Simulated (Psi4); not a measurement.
**B3LYP/6-31G(d) (spherical functions) run of GeF4 (SMILES [F][Ge]([F])([F])[F])**

Aim: the energy change on altering one bond length of GeF4 at B3LYP/6-31G* (spherical functions), from 2 runs. 

Program for the calculation: Psi4 1.11.

9 further runs of the same task are left out: 8 that didn't finish, 1 set aside as unsound or not needed.

### 1 The system as given

GeF4: 5 atoms, total charge 0, spin state singlet. As SMILES, `[F][Ge]([F])([F])[F]`. The shape is that of a PBE0-D4/def2-TZVP optimisation.

Bond lengths: F1–Ge2 1.691 Å, Ge2–F3 1.691 Å, Ge2–F4 1.692 Å, Ge2–F5 1.691 Å. Angles: F1–Ge2–F3 109.5°, F1–Ge2–F4 109.5°, F1–Ge2–F5 109.5°, F3–Ge2–F4 109.5°, F3–Ge2–F5 109.5°, F4–Ge2–F5 109.5°.

### 2 Energy and forces at B3LYP/6-31G(d) (spherical functions)

Contents of job.inp:

```
memory 2.2 GB

molecule geom {
  F     -0.454480     0.095450     1.626500
  Ge     0.000000     0.000000     0.000000
  F      1.278170    -1.095570    -0.164850
  F     -1.316060    -0.525960    -0.923330
  F      0.492370     1.526090    -0.538320
  symmetry c1
}

set puream true
set e_convergence 1e-09
set d_convergence 1e-08
set scf_type pk
set dft_radial_points 99
set dft_spherical_points 590

e_tot, wfn = gradient("b3lyp/6-31G*", return_wfn=True)
oeprop(wfn, "QUADRUPOLE", "MAYER_INDICES", "WIBERG_LOWDIN_INDICES")
```

The run is started by

```console
$ psi4 job.inp job.out -n 1
```

job.out:

```text
[...]
  Running in c1 symmetry.
[...]
  Nuclear repulsion =  453.504144493716979
[...]
  Multiplicity = 1
[...]
  Nalpha       = 34
  Nbeta        = 34
[...]
    Number of basis functions: 88
[...]
   @RKS iter   1: -2475.07211662287409   -2.27871e+00   3.06534e-02 ADIIS/DIIS
[...]
   @RKS iter   9: -2476.24602739664078   -1.59162e-11   8.95685e-09 DIIS
[...]
    Orbital Energies [Eh]
    ---------------------
    Doubly Occupied:
       1A   -398.857607     2A    -49.926567     3A    -44.450768
       4A    -44.450768     5A    -44.450768     6A    -24.727404
       7A    -24.727403     8A    -24.727402     9A    -24.727398
      10A     -6.370238    11A     -4.541456    12A     -4.541455
      13A     -4.541455    14A     -1.362677    15A     -1.362676
      16A     -1.362675    17A     -1.343176    18A     -1.343175
      19A     -1.233055    20A     -1.185172    21A     -1.185170
      22A     -1.185167    23A     -0.622552    24A     -0.520687
      25A     -0.520686    26A     -0.520683    27A     -0.458447
      28A     -0.458443    29A     -0.452978    30A     -0.452977
      31A     -0.452976    32A     -0.435809    33A     -0.435808
      34A     -0.435806
[...]
  @RKS Final Energy: -2476.24602739664078
   => Energetics <=
    Nuclear Repulsion Energy =            453.5041444937169786
    One-Electron Energy =               -4353.7266467864965307
    Two-Electron Energy =                1521.5530431174793193
    DFT Exchange-Correlation Energy =     -97.5765682213406222
    Empirical Dispersion Energy =           0.0000000000000000
    VV10 Nonlocal Energy =                  0.0000000000000000
    Total Energy =                      -2476.2460273966407840
[...]
  -Total Gradient:
     Atom            X                  Y                   Z
    ------   -----------------  -----------------  -----------------
       1        0.003264125898    -0.000741573194    -0.011748250929
       2        0.000002077752     0.000001913051     0.000002263840
       3       -0.009217908832     0.007844830946     0.001159278495
       4        0.009523982067     0.003827700739     0.006659627266
       5       -0.003547780793    -0.011049589568     0.003929197552
[...]
 Multipole Moments:
 ------------------------------------------------------------------------------------
     Multipole            Electronic (a.u.)      Nuclear  (a.u.)        Total (a.u.)
 ------------------------------------------------------------------------------------
 L = 1.  Multiply by 2.5417464519 to convert [e a0] to [Debye]
 Dipole X            :          0.0000049            0.0000000            0.0000049
 Dipole Y            :         -0.0000075            0.0000072           -0.0000003
 Dipole Z            :          0.0000056            0.0000000            0.0000056
 Magnitude           :                                                    0.0000075
 L = 2.  Multiply by 1.3450342976 to convert [e a0^2] to [Debye ang]
 Quadrupole XX       :       -150.0905429          122.6032791          -27.4872638
 Quadrupole XY       :          0.0036108           -0.0035023            0.0001085
[...]
```

Wall time 28 s (1 thread of AMD EPYC 7R43 (Zen 3), shared host); peak memory 0.87 GiB.

### 3 The distorted shape

Contents of f4ge.xyz:

```xyz
5
F4Ge
F     -0.646188     0.259770     1.651225
Ge    -0.191708     0.164320     0.024725
F      1.278170    -1.095570    -0.164850
F     -1.507768    -0.361640    -0.898605
F      0.300662     1.690410    -0.513595
```

Contents of run.py:

```python
import psi4

psi4.set_memory('2200 MB')
psi4.set_num_threads(1)
psi4.core.set_output_file('run.log', False)

with open('f4ge.xyz') as f:
    atoms = ''.join(f.readlines()[2:])
m = psi4.geometry('0 1\n' + atoms + 'symmetry c1\nno_reorient\nno_com')

psi4.set_options({
    'puream': True,
    'e_convergence': 1e-09,
    'd_convergence': 1e-08,
    'scf_type': 'pk',
    'dft_radial_points': 99,
    'dft_spherical_points': 590,
})

E, wfn = psi4.gradient('b3lyp/6-31G*', return_wfn=True)
psi4.oeprop(wfn, 'MAYER_INDICES', 'MULLIKEN_CHARGES', 'WIBERG_LOWDIN_INDICES', title='B3LYP')
print('gradient / Eh bohr^-1')
print(E.np.round(6))
print(f'energy = {wfn.energy():.10f} Eh')
```

The run is started by

```console
$ python run.py
```

run.log:

```text
[...]
  Running in c1 symmetry.
[...]
  Nuclear repulsion =  438.452774520433991
[...]
  Multiplicity = 1
[...]
  Nalpha       = 34
  Nbeta        = 34
[...]
    Number of basis functions: 88
[...]
   @RKS iter   1: -2475.05530299085194   -2.52335e+00   3.04963e-02 ADIIS/DIIS
[...]
   @RKS iter  11: -2476.22340703618420   -5.45697e-12   5.09088e-09 DIIS
[...]
    Orbital Energies [Eh]
    ---------------------
    Doubly Occupied:
       1A   -398.875002     2A    -49.943009     3A    -44.468043
       4A    -44.467035     5A    -44.467034     6A    -24.740015
       7A    -24.740013     8A    -24.740009     9A    -24.694447
      10A     -6.383246    11A     -4.554373    12A     -4.554170
      13A     -4.554169    14A     -1.374830    15A     -1.374829
      16A     -1.363362    17A     -1.355347    18A     -1.355346
      19A     -1.232567    20A     -1.196119    21A     -1.196116
      22A     -1.137653    23A     -0.624790    24A     -0.525508
      25A     -0.525505    26A     -0.503407    27A     -0.466417
      28A     -0.466416    29A     -0.455268    30A     -0.455266
      31A     -0.446334    32A     -0.437215    33A     -0.398812
      34A     -0.398811
[...]
  @RKS Final Energy: -2476.22340703618420
   => Energetics <=
    Nuclear Repulsion Energy =            438.4527745204339908
    One-Electron Energy =               -4323.4245842216105302
    Two-Electron Energy =                1506.2588712779499929
    DFT Exchange-Correlation Energy =     -97.5104686129573821
    Empirical Dispersion Energy =           0.0000000000000000
    VV10 Nonlocal Energy =                  0.0000000000000000
    Total Energy =                      -2476.2234070361841987
[...]
 Multipole Moments:
 ------------------------------------------------------------------------------------
     Multipole            Electronic (a.u.)      Nuclear  (a.u.)        Total (a.u.)
 ------------------------------------------------------------------------------------
 L = 1.  Multiply by 2.5417464519 to convert [e a0] to [Debye]
 Dipole X            :         21.1232993          -21.3742613           -0.2509621
 Dipole Y            :        -18.1057377           18.3208381            0.2151004
 Dipole Z            :         -2.7243102            2.7566852            0.0323751
 Magnitude           :                                                    0.3321119
[...]
  -Total Gradient:
     Atom            X                  Y                   Z
    ------   -----------------  -----------------  -----------------
       1        0.001352456810     0.000621301563    -0.010037616792
       2       -0.067042143833     0.057467615257     0.008649620383
       3        0.063423654910    -0.054364207571    -0.008178852276
       4        0.006774933101     0.004516674401     0.005968056146
       5       -0.004595133408    -0.008360637826     0.003603083146
[...]
  Mulliken Charges: (a.u.)
   Center  Symbol    Alpha    Beta     Spin     Total
       1     F     4.67422  4.67422  0.00000 -0.34844
       2    GE    15.29714 15.29714  0.00000  1.40572
       3     F     4.68021  4.68021  0.00000 -0.36041
       4     F     4.67422  4.67422  0.00000 -0.34844
       5     F     4.67422  4.67422  0.00000 -0.34844
   Total alpha = 34.00000, Total beta = 34.00000, Total charge =  0.00000
  Mayer Bond Indices:
[...]
```

Standard output:

```text
gradient / Eh bohr^-1
[[ 0.001352  0.000621 -0.010038]
 [-0.067042  0.057468  0.00865 ]
 [ 0.063424 -0.054364 -0.008179]
 [ 0.006775  0.004517  0.005968]
 [-0.004595 -0.008361  0.003603]]
energy = -2476.2234070362 Eh
```

Run time: 29 s. Hardware: 1 thread of AMD EPYC 7R43 (Zen 3), shared host; peak memory 0.86 GiB.

### 4 Summary of results

Level: B3LYP/6-31G* (spherical functions).

| quantity | value |
| --- | --- |
| first shape: total energy | -2476.24603 Eh |
| first shape: dipole moment | 0.00 D |
| first shape: HOMO energy | -11.86 eV |
| first shape: LUMO energy | -1.98 eV |
| first shape: HOMO–LUMO gap | 9.88 eV |
| first shape: largest force on an atom | 0.630 eV/Å |
| distorted shape: total energy | -2476.22341 Eh |
| distorted shape: dipole moment | 0.84 D |
| distorted shape: HOMO energy | -10.85 eV |
| distorted shape: LUMO energy | -3.04 eV |
| distorted shape: HOMO–LUMO gap | 7.82 eV |
| distorted shape: largest force on an atom | 4.562 eV/Å |
| energy change with the Ge2–F3 bond stretched from 1.691 to 1.945 Å | 0.616 eV |

What this shows: With the Ge2–F3 bond stretched from 1.691 to 1.945 Å the energy rises by 0.62 eV (14.2 kcal/mol). The first shape isn't relaxed at this level, so the change isn't measured from a minimum. The largest force (first shape) is 0.63 eV/Å: the shape isn't a stationary point for this species at this level. Mulliken charges (distorted shape) run from -0.36 on F3 to +1.41 on Ge2; they depend strongly on the basis.
